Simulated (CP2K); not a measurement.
# Si2H5SBrO (SMILES S[SiH2]O[SiH2]Br): a first try and a second

Wanted: energy and gradient of Si2H5SBrO, IPEA1-xTB.

The calculation is run with CP2K 2026.2.

4 further runs of the same task are left out: 4 set aside as unsound or not needed.

**1. The structure to begin with**

Si2H5SBrO: 10 atoms, total charge 0, spin state singlet. SMILES: `S[SiH2]O[SiH2]Br`. Geometry: a rough force-field guess. This is one conformer, not always the lowest.

Bond lengths: S1–Si2 2.141 Å, Si2–O3 1.645 Å, O3–Si4 1.717 Å, Si4–Br5 2.241 Å, S1–H6 1.411 Å, Si2–H7 1.501 Å, Si2–H8 1.452 Å, Si4–H9 1.474 Å, Si4–H10 1.422 Å. Some angles: S1–Si2–O3 107.5°, Si2–O3–Si4 137.5°, O3–Si4–Br5 104.4°, S1–Si2–H7 108.2°, S1–Si2–H8 111.8°, O3–Si2–H7 110.1°, O3–Si2–H8 108.1°, Si2–S1–H6 93.3°, O3–Si4–H9 110.7°, O3–Si4–H10 109.6°.

**2. The input as first written**

Contents of qs.inp:

```
&global
    project qs
    run_type ENERGY_FORCE
    print_level MEDIUM
&end global
&force_eval
    method QS
    &dft
        charge 1
        multiplicity 1
        &qs
            method XTB
            eps_default 1.0E-10
            &xtb
                gfn_type TBLITE
                &tblite
                    method IPEA1
                &end tblite
                check_atomic_charges F
            &end xtb
        &end qs
        &poisson
            periodic NONE
            poisson_solver ANALYTIC
        &end poisson
        &scf
            scf_guess ATOMIC
            eps_scf 1.0E-07
            max_scf 150
            added_mos 2
            &diagonalization
                algorithm STANDARD
            &end diagonalization
            &mixing
                method DIRECT_P_MIXING
                alpha 0.4
            &end mixing
            &smear ON
                method FERMI_DIRAC
                electronic_temperature [K] 300
            &end smear
        &end scf
        &print
            &moments
                periodic F
                reference COM
                max_moment 1
            &end moments
            &mo ON
                energies T
                occupation_numbers T
                ndigits 6
                &each
                    qs_scf 0
                &end each
                add_last NUMERIC
            &end mo
            &hirshfeld OFF
            &end hirshfeld
        &end print
    &end dft
    &subsys
        &cell
            abc [angstrom] 19.9 21.7 19.2
            periodic NONE
        &end cell
        &coord
            S     -1.122600    -2.633600    -0.962600
            Si    -0.544600    -1.111400     0.427600
            O      0.210800     0.076800    -0.423800
            Si     1.166100     1.463800    -0.088900
            Br    -0.321200     3.044100     0.471900
            H     -1.898300    -1.746200    -1.738200
            H      0.403800    -1.718700     1.420400
            H     -1.693800    -0.527900     1.095500
            H      2.042200     1.226000     1.071900
            H      1.840700     1.876100    -1.270800
        &end coord
        &topology
            &center_coordinates
            &end center_coordinates
        &end topology
    &end subsys
    &print
        &forces ON
        &end forces
    &end print
&end force_eval
```

Launch:

```bash
$ OMP_NUM_THREADS=1 cp2k.psmp -i qs.inp -o qs.out
```

Log:

```text
CP2K| version string:                                       CP2K version 2026.2
[...]
 GLOBAL| Method name                                                        CP2K
[...]
 GLOBAL| Run type                                                   ENERGY_FORCE
[...]
                             - Atoms:                                         10
[...]
                             - Spherical basis functions:                     51
[...]
 Number of electrons:                                                         31
[...]
  *** SCF run converged in    30 steps ***
[...]
  Fermi energy:                                                -0.58559669711280
[...]
 TB_DIPOLE| Moment [Debye]          0.36285332      -5.29760278      -0.81329439
 TB_DIPOLE| Derivative [a.u.]       0.00000000       0.00000000       0.00000000
[...]
 ENERGY| Total FORCE_EVAL ( QS ) energy [hartree]            -18.791529686185154
 FORCES| Atomic forces [hartree/bohr]
 FORCES|   Atom     x               y               z               |f|
 FORCES|      1 -2.58615235E-02  3.48845690E-02 -1.74565737E-02   4.68026016E-02
 FORCES|      2  1.69153339E-02  2.05406862E-03  4.35982087E-04   1.70451694E-02
 FORCES|      3  1.81780596E-02  1.32325002E-02  2.87975952E-02   3.65354951E-02
 FORCES|      4 -2.61724014E-02 -1.80740066E-02  6.90466659E-03   3.25474842E-02
 FORCES|      5  1.20124311E-02 -5.77641062E-03 -2.53262548E-03   1.35675942E-02
 FORCES|      6  2.58361756E-02 -2.93876716E-02  2.31909878E-02   4.54858783E-02
 FORCES|      7 -1.63053328E-02  8.10490938E-03 -1.75685314E-02   2.53023068E-02
 FORCES|      8  4.16082934E-03 -7.40209952E-03 -4.52444738E-03   9.62154884E-03
 FORCES|      9 -1.02020699E-02  3.11251048E-03 -1.46364685E-02   1.81106643E-02
 FORCES|     10  1.43849794E-03 -7.48369340E-04 -2.61058526E-03   3.07318863E-03
 FORCES| Sum     6.52689708E-17 -6.04984812E-17  5.76795556E-17
 FORCES| Total atomic force                                       1.06052043E-16
[...]
```

It took 0.52 s on 1 thread of Arm Neoverse N1, shared host; peak memory 0.14 GiB.

**3. Reading the log**

The run finished; that doesn't make the result usable.

The fault: the electron count doesn't fit the spin or reference typed: an even count needs an odd multiplicity, an odd count an even one. To mend it: charge 0 in place of 1. That is the species meant; for the charge typed, the multiplicity would have to change.

**4. Try two**

Contents of job.inp:

```
&FORCE_EVAL
  METHOD Quickstep
  &DFT
    ! Quickstep
    &QS
      METHOD XTB
      EPS_DEFAULT 1.0E-10
      &XTB
        GFN_TYPE TBLITE
        &TBLITE
          METHOD IPEA1
        &END TBLITE
        CHECK_ATOMIC_CHARGES F
      &END XTB
    &END QS
    &POISSON
      PERIODIC NONE
      POISSON_SOLVER ANALYTIC
    &END POISSON
    ! SCF settings
    &SCF
      SCF_GUESS ATOMIC
      EPS_SCF 1.0E-07
      MAX_SCF 150
      ADDED_MOS 2
      &DIAGONALIZATION
        ALGORITHM STANDARD
      &END DIAGONALIZATION
      &MIXING
        METHOD DIRECT_P_MIXING
        ALPHA 0.4
      &END MIXING
      &SMEAR ON
        METHOD FERMI_DIRAC
        ELECTRONIC_TEMPERATURE [K] 300
      &END SMEAR
    &END SCF
    &PRINT
      &MOMENTS
        PERIODIC F
        REFERENCE COM
        MAX_MOMENT 1
      &END MOMENTS
      &MO ON
        ENERGIES T
        OCCUPATION_NUMBERS T
        NDIGITS 6
        &EACH
          QS_SCF 0
        &END EACH
        ADD_LAST NUMERIC
      &END MO
      &HIRSHFELD OFF
      &END HIRSHFELD
    &END PRINT
  &END DFT
  &SUBSYS
    ! vacuum box
    &CELL
      ABC 19.9 21.7 19.2
      PERIODIC NONE
    &END CELL
    &COORD
      S     -1.122600    -2.633600    -0.962600
      Si    -0.544600    -1.111400     0.427600
      O      0.210800     0.076800    -0.423800
      Si     1.166100     1.463800    -0.088900
      Br    -0.321200     3.044100     0.471900
      H     -1.898300    -1.746200    -1.738200
      H      0.403800    -1.718700     1.420400
      H     -1.693800    -0.527900     1.095500
      H      2.042200     1.226000     1.071900
      H      1.840700     1.876100    -1.270800
    &END COORD
    &TOPOLOGY
      &CENTER_COORDINATES
      &END CENTER_COORDINATES
    &END TOPOLOGY
  &END SUBSYS
  &PRINT
    &FORCES ON
    &END FORCES
  &END PRINT
&END FORCE_EVAL

&GLOBAL
  PROJECT job
  RUN_TYPE ENERGY_FORCE
  PRINT_LEVEL MEDIUM
&END GLOBAL
```

Launch:

```bash
$ OMP_NUM_THREADS=1 cp2k.psmp job.inp > job.out
```

Log:

```text
CP2K| version string:                                       CP2K version 2026.2
[...]
 GLOBAL| Method name                                                        CP2K
[...]
 GLOBAL| Run type                                                   ENERGY_FORCE
[...]
                             - Atoms:                                         10
[...]
                             - Spherical basis functions:                     51
[...]
 Number of electrons:                                                         32
[...]
  *** SCF run converged in    17 steps ***
[...]
  Fermi energy:                                                -0.26481999948145
[...]
 TB_DIPOLE| Moment [Debye]          0.05238721       0.94506253       0.10996143
 TB_DIPOLE| Derivative [a.u.]       0.00000000       0.00000000       0.00000000
[...]
 ENERGY| Total FORCE_EVAL ( QS ) energy [hartree]            -19.299626999340571
 FORCES| Atomic forces [hartree/bohr]
 FORCES|   Atom     x               y               z               |f|
 FORCES|      1 -2.06726908E-02  4.40100828E-02 -8.59888550E-03   4.93780150E-02
 FORCES|      2  8.55070766E-03 -1.65707472E-02 -7.25882225E-03   2.00098667E-02
 FORCES|      3  2.30698367E-02  2.13708374E-02  2.76077139E-02   4.18463370E-02
 FORCES|      4 -2.71101523E-02 -1.43108287E-02  8.85514742E-03   3.19088359E-02
 FORCES|      5  1.43823065E-02 -8.77920958E-03 -3.81386781E-03   1.72763089E-02
 FORCES|      6  2.55690429E-02 -2.95497362E-02  2.52100817E-02   4.65028073E-02
 FORCES|      7 -1.92633135E-02  9.49298576E-03 -1.92613553E-02   2.88477353E-02
 FORCES|      8  7.45132347E-03 -5.76455517E-03 -4.66504300E-03   1.05126088E-02
 FORCES|      9 -1.20219371E-02  2.71421306E-03 -1.77876444E-02   2.16401067E-02
 FORCES|     10  4.48763684E-05 -2.61304219E-03 -2.87324793E-04   2.62917457E-03
 FORCES| Sum    -3.19433065E-17 -1.52655666E-16 -1.34766330E-16
 FORCES| Total atomic force                                       2.06121544E-16
[...]
```

Run time: 0.48 s. Hardware: 1 thread of Arm Neoverse N1, shared host; peak memory 0.14 GiB.

**5. Results**

At IPEA1-xTB:

| quantity | value |
| --- | --- |
| total energy | -19.29963 Eh |
| dipole moment (from atomic charges alone) | 0.95 D |
| HOMO energy | -11.47 eV |
| LUMO energy | -6.33 eV |
| HOMO–LUMO gap | 5.14 eV |
| largest force on an atom | 2.539 eV/Å |

What this shows: The dipole comes from point charges on the atoms alone, without atomic dipoles, so it is partial. The largest force is 2.54 eV/Å: the shape isn't a stationary point for this species at this level.
